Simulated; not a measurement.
# KBe2: structure types compared, part 4 of 4

2 trial structures of KBe2 are relaxed, then compared.

DFT PBE, scalar-relativistic, plane waves, PAW. Earlier steps stand in the parts before.

## 7. Full relaxation (candidate B)

input.yaml

```yaml
crystal:
  lattice:
    - [0.0, 3.7387654225, 3.7387654225]
    - [3.7387654225, 0.0, 3.7387654225]
    - [3.7387654225, 3.7387654225, 0.0]
  atoms:
    - { symbol: K, position: [0.0, 0.0, 0.0] }
    - { symbol: K, position: [0.25, 0.25, 0.25] }
    - { symbol: Be, position: [0.625, 0.625, 0.625] }
    - { symbol: Be, position: [0.125, 0.625, 0.625] }
    - { symbol: Be, position: [0.625, 0.625, 0.125] }
    - { symbol: Be, position: [0.625, 0.125, 0.625] }
basis:
  ecutwfc: 420
kpoints:
  mp_grid: { grid: [10, 10, 10] }
hamiltonian:
  xc: pbe
scf:
  occupations: { method: gaussian, width: 0.1 }
output:
  forces: true
  stress: true
  eigenvalues: true
relax:
  adjacent_minimum: "off"
  f_tol: 0.01
  max_steps: 80
  cell: { stress_tol: 0.05 }
```

The run is started by

```sh
dft run input.yaml --threads 1 --pin off --max-ram 2560MiB --backend cpu --events-out ev --progress --plain --runs-dir out
```

The log of the run:

```text
Warning: RAYON_NUM_THREADS=1 ignored (pool sized by the plan → 1); use --threads N
Engine: dft, aarch64-unknown-linux-gnu
Pseudopotentials: kind: paw
Pseudopotential: K, paw, valence charge 9, recommended cutoff 420 eV (normal), K.paw
Pseudopotential: Be, paw, valence charge 2, recommended cutoff 420 eV (normal), Be.paw
Functional definition: PBE
  parameter kappa = 0.804
  parameter beta = 0.06672455060314922
  exchange = pbe_x(kappa = kappa, mu = beta*pi^2/3)
  correlation = pbe_c(beta = beta)
Crystal: 6 atoms, lattice volume = 104.524 Å³
Basis set: ecut = 420 eV, 2085 PW (Γ), exchange–correlation on 72×72×72 points (8 copies of the dense FFT grid, shifted against one another)
Bands: 19, of which v1, the nominal top of the filled ones, is band 13 counted from 1 (12 counted from 0)
Symmetry: 48 space group operations
Space group: Fd-3m (ITA 227), of the structure as read, at distance tolerance 4.7e-5 Å
k-points: 47 of 1000
Non-local potential: K, projectors of the file, l = 0: 3, l = 1: 2, l = 2: 2
Non-local potential: Be, projectors of the file, l = 0: 2, l = 1: 2, l = 2: 1
PAW form: soft (Blöchl's): semilocal exchange-correlation on the pseudo side does not see the compensation charge
PAW one-centre angular grid: K, 110 points (default); XC on 64 Gauss nodes
PAW one-centre angular grid: Be, 110 points (default); XC on 64 Gauss nodes
Initial density: superposition of atomic densities (neutral atoms: chi_scale 0, normalization atom), corrected by the library's trained network
Initial wavefunctions: pseudopotential atomic-orbital guess
Functional: x = pbe(κ = 0.804, μ = 0.2195149727645171), c = pbe(β = 0.06672455060314922)
SCF iter   1: F=—  HF=-3440.181311 eV  |F-HF|=—  |Δ(HF+E_count)|=         —  Δρ=2.55e-3  dr2=1.41e-2  ethr=1.77e-3  ⟨swp⟩=5.5  Hψ=4584  notcnv=0  defer=1
preconditioner: auto → Kerker (q_TF=auto, 2.164 Å⁻¹)  [metal: Δε(μ)=0.009 eV  Ē_g=11.138 eV  σ=0.100 eV  W_gap=0.05  n_scr=14 (ndim 8)  ℏωp=17.0 eV  f_vac=0.000  D(μ)=3.91/eV (n_scr^D=26)]
SCF iter   2: F=—  HF=-3440.174216 eV  |F-HF|=—  |Δ(HF+E_count)|=   7.10e-3  Δρ=1.24e-3  dr2=4.65e-3  ethr=5.41e-5  ⟨swp⟩=1.0  Hψ=1269  notcnv=0
SCF iter   3: F=—  HF=-3440.172532 eV  |F-HF|=—  |Δ(HF+E_count)|=   1.68e-3  Δρ=4.00e-4  dr2=4.93e-4  ethr=1.79e-5  ⟨swp⟩=2.5  Hψ=1290  notcnv=0
SCF iter   4: F=—  HF=-3440.172342 eV  |F-HF|=—  |Δ(HF+E_count)|=   1.90e-4  Δρ=9.89e-5  dr2=8.32e-6  ethr=1.90e-6  ⟨swp⟩=2.1  Hψ=1149  notcnv=0
SCF iter   5: F=—  HF=-3440.172298 eV  |F-HF|=—  |Δ(HF+E_count)|=   4.39e-5  Δρ=1.84e-5  dr2=4.48e-7  ethr=3.20e-8  ⟨swp⟩=2.9  Hψ=1473  notcnv=0
SCF iter   6: F=-3440.172298 eV  HF=-3440.172298 eV  |F-HF|=5.37e-9  |Δ(HF+E_count)|=   8.29e-8  Δρ=3.39e-6  dr2=7.95e-9  ethr=3.85e-10  ⟨swp⟩=7.4  Hψ=3926  notcnv=0
SCF 1 converged in 6 iterations: F = -3440.172298 eV  dr2 = 7.95e-9
relax step   1: F+E_penalty+E_count = -3440.17229786 eV  Δ(F+E_penalty+E_count) = +0.000e0 eV  max|allowed force component| = 7.710e-18 eV/Å  Δτ_max = 0.0000 Å  P = +3.410 GPa  Ω = 104.524 Å³  (6 SCF iters, dr2 threshold 1.00e-7 eV, accepted)
Crystal: 6 atoms, lattice volume = 118.783 Å³
Basis set: ecut = 420 eV, 2277 PW (Γ), exchange–correlation on 72×72×72 points (8 copies of the dense FFT grid, shifted against one another)
Initial density: handed on by an earlier stage of this run
Initial wavefunctions: those handed on with the density
iter 1 solved again at ethr=1.78e-4 eV; its pass at ethr=3.10e-3 eV (dr2=4.63e-2 eV) is discarded
SCF iter   1: F=—  HF=-3440.267815 eV  |F-HF|=—  |Δ(HF+E_count)|=         —  Δρ=3.36e-3  dr2=4.58e-2  ethr=1.78e-4  ⟨swp⟩=1.1  Hψ=5478  notcnv=0
preconditioner: auto → Kerker (q_TF=auto, 2.118 Å⁻¹)  [metal: Δε(μ)=0.022 eV  Ē_g=10.983 eV  σ=0.100 eV  W_gap=0.12  n_scr=14 (ndim 8)  ℏωp=16.0 eV  f_vac=0.000  D(μ)=4.02/eV (n_scr^D=26)]
SCF iter   2: F=—  HF=-3440.258216 eV  |F-HF|=—  |Δ(HF+E_count)|=   9.60e-3  Δρ=2.26e-3  dr2=2.33e-2  ethr=1.76e-4  ⟨swp⟩=1.0  Hψ=893  notcnv=0
SCF iter   3: F=—  HF=-3440.249206 eV  |F-HF|=—  |Δ(HF+E_count)|=   9.01e-3  Δρ=4.76e-4  dr2=6.91e-4  ethr=8.94e-5  ⟨swp⟩=2.0  Hψ=1166  notcnv=0  defer=1
SCF iter   4: F=—  HF=-3440.248957 eV  |F-HF|=—  |Δ(HF+E_count)|=   2.48e-4  Δρ=1.31e-4  dr2=2.81e-5  ethr=2.66e-6  ⟨swp⟩=2.0  Hψ=1125  notcnv=0  defer=1
SCF iter   5: F=—  HF=-3440.248910 eV  |F-HF|=—  |Δ(HF+E_count)|=   4.73e-5  Δρ=2.14e-5  dr2=7.24e-7  ethr=1.08e-7  ⟨swp⟩=2.9  Hψ=1436  notcnv=0  defer=1
SCF iter   6: F=-3440.248910 eV  HF=-3440.248910 eV  |F-HF|=1.17e-8  |Δ(HF+E_count)|=   1.67e-7  Δρ=3.07e-6  dr2=6.27e-9  ethr=2.31e-9  ⟨swp⟩=6.0  Hψ=3786  notcnv=0
SCF 2 converged in 6 iterations: F = -3440.248910 eV  dr2 = 6.27e-9
relax step   2: F+E_penalty+E_count = -3440.24891024 eV  Δ(F+E_penalty+E_count) = -7.661e-2 eV  max|allowed force component| = 4.587e-17 eV/Å  Δτ_max = 0.0000 Å  P = -1.208 GPa  Ω = 118.783 Å³  energy of the carried Pulay correction = -1.137e-3 eV  (6 SCF iters, dr2 threshold 6.00e-7 eV, accepted)
Crystal: 6 atoms, lattice volume = 114.690 Å³
Basis set: ecut = 420 eV, 2229 PW (Γ), exchange–correlation on 72×72×72 points (8 copies of the dense FFT grid, shifted against one another)
iter 1 solved again at ethr=1.14e-5 eV; its pass at ethr=3.10e-3 eV (dr2=2.96e-3 eV) is discarded
SCF iter   1: F=—  HF=-3440.268047 eV  |F-HF|=—  |Δ(HF+E_count)|=         —  Δρ=8.05e-4  dr2=2.42e-3  ethr=1.14e-5  ⟨swp⟩=2.0  Hψ=5341  notcnv=0
preconditioner: auto → Kerker (q_TF=auto, 2.130 Å⁻¹)  [metal: Δε(μ)=0.021 eV  Ē_g=10.898 eV  σ=0.100 eV  W_gap=0.12  n_scr=14 (ndim 8)  ℏωp=16.3 eV  f_vac=0.000  D(μ)=3.93/eV (n_scr^D=26)]
SCF iter   2: F=—  HF=-3440.267516 eV  |F-HF|=—  |Δ(HF+E_count)|=   5.31e-4  Δρ=5.36e-4  dr2=1.21e-3  ethr=9.31e-6  ⟨swp⟩=1.0  Hψ=893  notcnv=0
SCF iter   3: F=—  HF=-3440.267031 eV  |F-HF|=—  |Δ(HF+E_count)|=   4.85e-4  Δρ=1.10e-4  dr2=3.30e-5  ethr=4.67e-6  ⟨swp⟩=2.0  Hψ=1133  notcnv=0
SCF iter   4: F=—  HF=-3440.266955 eV  |F-HF|=—  |Δ(HF+E_count)|=   7.64e-5  Δρ=3.14e-5  dr2=1.36e-6  ethr=1.27e-7  ⟨swp⟩=2.0  Hψ=1128  notcnv=0
SCF iter   5: F=-3440.266955 eV  HF=-3440.266955 eV  |F-HF|=9.34e-9  |Δ(HF+E_count)|=   2.49e-7  Δρ=4.92e-6  dr2=3.03e-8  ethr=2.31e-9  ⟨swp⟩=5.8  Hψ=3741  notcnv=0
SCF 3 converged in 5 iterations: F = -3440.266955 eV  dr2 = 3.03e-8
relax step   3: F+E_penalty+E_count = -3440.26695485 eV  Δ(F+E_penalty+E_count) = -1.804e-2 eV  max|allowed force component| = 4.587e-17 eV/Å  Δτ_max = 0.0000 Å  P = -0.150 GPa  Ω = 114.690 Å³  energy of the carried Pulay correction = -8.260e-4 eV  (5 SCF iters, dr2 threshold 6.00e-7 eV, accepted)
Crystal: 6 atoms, lattice volume = 114.187 Å³
iter 1 solved again at ethr=1.94e-7 eV; its pass at ethr=3.10e-3 eV (dr2=5.03e-5 eV) is discarded
SCF iter   1: F=—  HF=-3440.267325 eV  |F-HF|=—  |Δ(HF+E_count)|=         —  Δρ=1.06e-4  dr2=4.19e-5  ethr=1.94e-7  ⟨swp⟩=2.3  Hψ=5047  notcnv=0
preconditioner: auto → Kerker (q_TF=auto, 2.132 Å⁻¹)  [metal: Δε(μ)=0.022 eV  Ē_g=10.926 eV  σ=0.100 eV  W_gap=0.12  n_scr=14 (ndim 8)  ℏωp=16.3 eV  f_vac=0.000  D(μ)=3.94/eV (n_scr^D=26)]
SCF iter   2: F=—  HF=-3440.267251 eV  |F-HF|=—  |Δ(HF+E_count)|=   7.49e-5  Δρ=6.96e-5  dr2=2.04e-5  ethr=1.61e-7  ⟨swp⟩=1.0  Hψ=893  notcnv=0
SCF iter   3: F=—  HF=-3440.267242 eV  |F-HF|=—  |Δ(HF+E_count)|=   8.29e-6  Δρ=1.42e-5  dr2=6.13e-7  ethr=7.84e-8  ⟨swp⟩=2.0  Hψ=1132  notcnv=0
SCF iter   4: F=-3440.267242 eV  HF=-3440.267242 eV  |F-HF|=2.82e-9  |Δ(HF+E_count)|=   2.45e-7  Δρ=4.94e-6  dr2=2.90e-8  ethr=2.17e-10  ⟨swp⟩=3.1  Hψ=3170  notcnv=0
SCF 4 converged in 4 iterations: F = -3440.267242 eV  dr2 = 2.90e-8
relax step   4: F+E_penalty+E_count = -3440.26724198 eV  Δ(F+E_penalty+E_count) = -2.871e-4 eV  max|allowed force component| = 3.585e-17 eV/Å  Δτ_max = 0.0000 Å  P = -0.007 GPa  Ω = 114.187 Å³  energy of the carried Pulay correction = -7.869e-4 eV  (4 SCF iters, dr2 threshold 5.64e-8 eV, accepted)
Basis set: ecut = 420 eV, 2229 PW (Γ), exchange–correlation on 80×80×80 points (8 copies of the dense FFT grid, shifted against one another)
Initial wavefunctions: pseudopotential atomic-orbital guess (no wavefunctions were taken with the density)
iter 1 solved again at ethr=5.07e-8 eV; its pass at ethr=3.10e-3 eV (dr2=1.32e-5 eV) is discarded
SCF iter   1: F=—  HF=-3440.268312 eV  |F-HF|=—  |Δ(HF+E_count)|=         —  Δρ=4.26e-5  dr2=2.35e-7  ethr=5.07e-8  ⟨swp⟩=3.0  Hψ=7038  notcnv=0
preconditioner: auto → Kerker (q_TF=auto, 2.132 Å⁻¹)  [metal: Δε(μ)=0.022 eV  Ē_g=10.929 eV  σ=0.100 eV  W_gap=0.12  n_scr=14 (ndim 8)  ℏωp=16.3 eV  f_vac=0.000  D(μ)=3.94/eV (n_scr^D=26)]
SCF iter   2: F=—  HF=-3440.268272 eV  |F-HF|=—  |Δ(HF+E_count)|=   4.03e-5  Δρ=2.26e-5  dr2=6.94e-8  ethr=9.03e-10  ⟨swp⟩=2.5  Hψ=1292  notcnv=0
SCF iter   3: F=—  HF=-3440.268273 eV  |F-HF|=—  |Δ(HF+E_count)|=   9.63e-7  Δρ=9.44e-7  dr2=9.38e-10  ethr=2.67e-10  ⟨swp⟩=3.0  Hψ=1572  notcnv=0
SCF iter   4: F=—  HF=-3440.268273 eV  |F-HF|=—  |Δ(HF+E_count)|=  4.17e-10  Δρ=3.00e-7  dr2=1.16e-10  ethr=1.00e-12  ⟨swp⟩=4.4  Hψ=3171  notcnv=0
SCF iter   5: F=-3440.268273 eV  HF=-3440.268273 eV  |F-HF|=2.27e-12  |Δ(HF+E_count)|=  4.91e-11  Δρ=3.44e-8  dr2=6.93e-13  ethr=1.00e-12  ⟨swp⟩=3.4  Hψ=2366  notcnv=0
SCF 5 converged in 5 iterations: F = -3440.268273 eV  dr2 = 6.93e-13
relax step   5: F+E_penalty+E_count = -3440.26827281 eV  Δ(F+E_penalty+E_count) = -1.031e-3 eV  max|allowed force component| = 4.202e-17 eV/Å  Δτ_max = 0.0000 Å  P = +0.002 GPa  Ω = 114.187 Å³  stress off target by 1.65e-3 GPa  SCF on the basis re-selected at this cell (its energy is not comparable with the rows above)  (5 SCF iters)
basis re-selected at this cell: Δ(F+E_penalty+E_count) = -1.031e-3 eV, ΔP = +0.009 GPa vs the last step (what re-selecting the basis moved, of the pressure what is left beyond the Pulay correction that the steps carried, after the strain that the cell walked since its last selection, with what the two solves' SCF thresholds leave and, on support functions, any second-order correction that the steps lacked; it is no measure of the basis error at this ecutwfc). The dense FFT grid was sized anew with the basis: this SCF ran on 40×40×40 points, the steps before it on 36×36×36, so part of this shift can come from that change (see relax.cell in the input reference). This SCF's stress stands 1.65e-3 GPa from its target on what of the cell is left free (relax.cell.stress_tol is 5.00e-2 GPa) and its largest allowed force component is 4.20e-17 eV/Å (relax.f_tol is 1.00e-2 eV/Å): within both
SCF converged after 5 iterations
Free energy (F): -3440.268273 eV
Harris-Foulkes:  -3440.268273 eV  (|F-HF|=2.27e-12)
Internal energy: -3440.248586 eV  (E = F + TS)
E sigma→0 (E₀):  -3440.258429 eV
Entropy (-TS):   -0.019687 eV (-3.281 meV/atom)
Fermi energy:    4.792307 eV
--- Per-component energies (eV) ---
  E_band       = -184.566453
  E_kinetic    = 573.234653
  E_local      = -1225.465404  (includes V_loc(G=0)·N_el)
  E_nonlocal   = 46.106073
  E_hartree    = 443.614247
  E_xc         = -340.639714
  E_vxc        = -401.750481  (∫ρ·V_xc dr)
  E_paw        = -1802.010367  (= ΣΔE_a)
  E_vpaw       = -63.919787  (= ΣTr[D̂ρ^β])
  E_aug_tail   = -0.000008  (compensation charges beyond the density's cutoff)
  E_ewald      = -1135.088065
  E_smearing   = -0.019687  (= −TS)
  E_closure    = 0.000000  (closes the sum)
  Σ components = -3440.268273   (vs F -3440.268273, Δ=0.00e0)
--- Forces (eV/Å), atoms counted from 1 ---
  atom   1  K      0.00000000     0.00000000     0.00000000
  atom   2  K     -0.00000000    -0.00000000    -0.00000000
  atom   3  Be    -0.00000000    -0.00000000     0.00000000
  atom   4  Be    -0.00000000    -0.00000000     0.00000000
  atom   5  Be    -0.00000000    -0.00000000     0.00000000
  atom   6  Be    -0.00000000    -0.00000000     0.00000000
  max |Σ_I F_I| component: 6.94e-18 eV/Å
--- Stress (GPa, compression-positive) ---
        0.001646       0.000000      -0.000000
        0.000000       0.001646       0.000000
       -0.000000       0.000000       0.001646
  P = ⅓ Tr σ = 0.0016 GPa (0.016 kbar)
--- Band table (eV; the first three rows and the last of 47) ---
  k-point 0: bands = ["-25.4797", "-25.3024", "-9.1777", "-9.1777", "-9.1777", "-8.8280", "-8.8280", "-8.8280", "-1.2198", "3.0137", "4.5455", "4.5455", "4.5455", "5.2242", "5.2242", "5.3479", "5.3479", "5.3479", "9.9411"]
  k-point 1: bands = ["-25.4765", "-25.3057", "-9.1855", "-9.1855", "-9.1852", "-8.8261", "-8.8204", "-8.8204", "-1.1447", "2.8355", "4.2535", "4.4859", "4.4859", "4.9807", "4.9807", "5.7646", "5.7646", "5.8233", "10.1503"]
  k-point 2: bands = ["-25.4674", "-25.3148", "-9.2054", "-9.2046", "-9.2046", "-8.8202", "-8.8020", "-8.8020", "-0.9286", "2.3744", "3.9244", "4.2856", "4.2856", "4.9520", "4.9520", "6.3140", "6.3140", "6.6785", "10.5440"]
  k-point 46: bands = ["-25.3911", "-25.3911", "-9.3275", "-9.3275", "-9.0211", "-9.0211", "-8.6995", "-8.6995", "0.6375", "0.6375", "2.9411", "2.9411", "5.3305", "5.3305", "6.1966", "6.1966", "8.1996", "8.1996", "10.2302"]
--- Relaxed structure (4 steps of the walk, 4 accepted, 1 SCFs on fresh bases) ---
  F+E_penalty+E_count = -3440.26827281 eV   max|allowed force component| = 4.202e-17 eV/Å   (the final SCF, on the basis selected at the relaxed cell)
  cell:  # Å, volume = 114.1874 Å³
    - [8.025210955825207e-34, 3.850609306981745, 3.850609306981744]
    - [3.850609306981744, 2.356609561199558e-34, 3.850609306981744]
    - [3.850609306981744, 3.850609306981745, -5.031679882484395e-34]
  atoms:
    - { symbol: K, position: [2.1770916220643262e-33, -2.7732409984894382e-33, -1.7252956228102594e-33] }
    - { symbol: K, position: [0.25, 0.25, 0.25] }
    - { symbol: Be, position: [0.6250000000000001, 0.6250000000000001, 0.6250000000000001] }
    - { symbol: Be, position: [0.12500000000000006, 0.6250000000000002, 0.6250000000000001] }
    - { symbol: Be, position: [0.625, 0.6250000000000002, 0.1250000000000001] }
    - { symbol: Be, position: [0.6250000000000001, 0.1250000000000001, 0.6250000000000001] }
```

Run time: 28 s. Hardware: 1 thread of Arm Neoverse V1, shared host; peak memory 0.4 GiB.

The steps of the relaxation:

| step | E - E(step 1) (eV/cell) | largest force component (eV/Å) | pressure (GPa) | volume (Å³) |
| --- | --- | --- | --- | --- |
| 1 | 0.0000 | 0.0000 | 3.41 | 104.52 |
| 2 | -0.0766 | 0.0000 | -1.21 | 118.78 |
| 3 | -0.0947 | 0.0000 | -0.15 | 114.69 |
| 4 | -0.0949 | 0.0000 | -0.01 | 114.19 |
| 5 | -0.0960 | 0.0000 | 0.00 | 114.19 |

Step 1 is the start. Step 5 repeats the geometry before it on a plane-wave basis chosen anew for that cell, so its energy need not be comparable with the rows above.

Lengths and angles in the start's conventional setting:

|  | before | after | change |
| --- | --- | --- | --- |
| a (Å) | 7.478 | 7.701 | +3.0 % |
| b (Å) | 7.478 | 7.701 | +3.0 % |
| c (Å) | 7.478 | 7.701 | +3.0 % |
| volume (Å³/atom) | 17.42 | 19.03 | +9.2 % |
| shortest distance (Å) | 2.644 | 2.723 | +3.0 % |
| space group (0.01 Å) | Fd-3m | Fd-3m | same |

The run keeps the 48 symmetry operations of the start, so it could not have lowered the symmetry.

## 8. Changed: accuracy low, ecutwfc left out

input.yaml

```yaml
crystal:
  lattice:
    - [0.0, 3.850609307, 3.850609307]
    - [3.850609307, 0.0, 3.850609307]
    - [3.850609307, 3.850609307, 0.0]
  atoms:
    - { symbol: K, position: [0.0, 0.0, 0.0] }
    - { symbol: K, position: [0.25, 0.25, 0.25] }
    - { symbol: Be, position: [0.625, 0.625, 0.625] }
    - { symbol: Be, position: [0.125, 0.625, 0.625] }
    - { symbol: Be, position: [0.625, 0.625, 0.125] }
    - { symbol: Be, position: [0.625, 0.125, 0.625] }
kpoints:
  mp_grid: { grid: [10, 10, 10] }
hamiltonian:
  xc: pbe
scf:
  occupations: { method: gaussian, width: 0.1 }
output:
  forces: true
  eigenvalues: true
  stress: true
accuracy: low
```

The run is started by

```sh
dft run input.yaml --threads 1 --pin off --max-ram 2560MiB --backend cpu --events-out ev --progress --plain --runs-dir out
```

The log of the run, cut to the lines that bear on the results:

```text
Warning: RAYON_NUM_THREADS=1 ignored (pool sized by the plan → 1); use --threads N
[...]
Pseudopotentials: kind: paw
Pseudopotential: K, paw, valence charge 9, recommended cutoff 420 eV (normal), K.paw
Pseudopotential: Be, paw, valence charge 2, recommended cutoff 420 eV (normal), Be.paw
Functional definition: PBE
[...]
Crystal: 6 atoms, lattice volume = 114.187 Å³
[...]
  atom   6  Be     0.00000000    -0.00000000     0.00000000
[...]
--- Stress (GPa, compression-positive) ---
        0.001676      -0.000000      -0.000000
        0.000000       0.001676      -0.000000
       -0.000000       0.000000       0.001676
  P = ⅓ Tr σ = 0.0017 GPa (0.017 kbar)
--- Band table (eV; the first three rows and the last of 47) ---
  k-point 0: bands = ["-25.4797", "-25.3025", "-9.1777", "-9.1777", "-9.1777", "-8.8280", "-8.8280", "-8.8280", "-1.2198", "3.0137", "4.5456", "4.5456", "4.5456", "5.2242", "5.2242", "5.3479", "5.3479", "5.3479", "9.9411"]
[...]
```

It took 5.3 s on 1 thread of Arm Neoverse V1, shared host; peak memory 0.38 GiB.

```csv
run,ending,energy change,pressure (GPa),gap (eV),force (eV/Å),cycles,time
step 7,converged,0,0.0,0.00,0.00,-,28 s
variant,converged,0.0 meV/atom,0.0,0.00,0.00,6,5.3 s
```

The changed input (accuracy level) leaves the energy the same to the digits printed.

## 9. Second relaxation, mesh chosen anew (candidate B)

input.yaml: that of step 7 with these lines changed.

```diff
@@ -2,5 +2,5 @@
   lattice:
-    - [0.0, 3.7387654225, 3.7387654225]
-    - [3.7387654225, 0.0, 3.7387654225]
-    - [3.7387654225, 3.7387654225, 0.0]
+    - [0.0, 3.850609307, 3.850609307]
+    - [3.850609307, 0.0, 3.850609307]
+    - [3.850609307, 3.850609307, 0.0]
   atoms:
@@ -15,3 +15,3 @@
 kpoints:
-  mp_grid: { grid: [10, 10, 10] }
+  mp_grid: { grid: [8, 8, 8] }
 hamiltonian:
```

The run is started by

```sh
dft run input.yaml --threads 1 --pin off --max-ram 2560MiB --backend cpu --events-out ev --progress --plain --runs-dir out
```

The log of the run, cut to the lines that bear on the results:

```text
Warning: RAYON_NUM_THREADS=1 ignored (pool sized by the plan → 1); use --threads N
[...]
Pseudopotentials: kind: paw
Pseudopotential: K, paw, valence charge 9, recommended cutoff 420 eV (normal), K.paw
Pseudopotential: Be, paw, valence charge 2, recommended cutoff 420 eV (normal), Be.paw
Functional definition: PBE
[...]
Crystal: 6 atoms, lattice volume = 114.187 Å³
[...]
    - [3.850609307, 0.0, 3.850609307]
    - [3.850609307, 3.850609307, 0.0]
  atoms:
    - { symbol: K, position: [0.0, 0.0, 0.0] }
    - { symbol: K, position: [0.24999999999999997, 0.24999999999999997, 0.24999999999999997] }
    - { symbol: Be, position: [0.6249999999999999, 0.6249999999999999, 0.6249999999999999] }
    - { symbol: Be, position: [0.125, 0.6249999999999999, 0.6249999999999998] }
    - { symbol: Be, position: [0.6249999999999999, 0.6249999999999999, 0.125] }
    - { symbol: Be, position: [0.6249999999999999, 0.125, 0.6249999999999998] }
```

Run time: 7.9 s. Hardware: 1 thread of Arm Neoverse V1, shared host; peak memory 0.38 GiB.

Step by step:

| step | energy from step 1 (eV/cell) | largest force component (eV/Å) | pressure (GPa) | volume (Å³) |
| --- | --- | --- | --- | --- |
| 1 | 0.0000 | 0.0000 | -0.02 | 114.19 |
| 2 | 0.0000 | 0.0000 | -0.02 | 114.19 |

Step 1 is the start. Step 2 repeats the geometry before it on a plane-wave basis chosen anew for that cell, so its energy need not be comparable with the rows above.

Lengths and angles in the start's conventional setting:

|  | before | after | change |
| --- | --- | --- | --- |
| a (Å) | 7.701 | 7.701 | 0.0 % |
| b (Å) | 7.701 | 7.701 | 0.0 % |
| c (Å) | 7.701 | 7.701 | 0.0 % |
| volume (Å³/atom) | 19.03 | 19.03 | 0.0 % |
| shortest distance (Å) | 2.723 | 2.723 | 0.0 % |
| space group (0.01 Å) | Fd-3m | Fd-3m | same |

The run keeps the 48 symmetry operations of the start, so it could not have lowered the symmetry.

## 10. What came out

The summary covers parts 1 to 4.

Formation energies count from the elements, computed with the same settings in runs not shown here.

Rows marked E are candidates relaxed earlier by the same steps.

```
candidate                                    start  space group at the end  atoms  volume (Å³/atom)  energy above the lowest (meV/atom)  gap on the mesh (eV)  formation energy (eV/atom)
        B  cubic Laves (C15) type (Fd-3m, No. 227)                   Fd-3m      6             19.03                                 0.0                  0.00                      +1.064
        A          rutile type (P4_2/mnm, No. 136)                P4_2/mnm      6             35.55                               680.0                  0.00                      +1.744
       E1           fluorite type (Fm-3m, No. 225)                   Fm-3m      3             31.97                               822.0                  0.00                      +1.886
```

**Reading.** The lowest is B, in Fd-3m; A follows 680 meV/atom higher. Other structures, not tried here, may lie lower. The lowest formation energy here, +1.06 eV/atom, is positive, so the elements lie lower than the structures tried; another structure of the compound can lie lower.
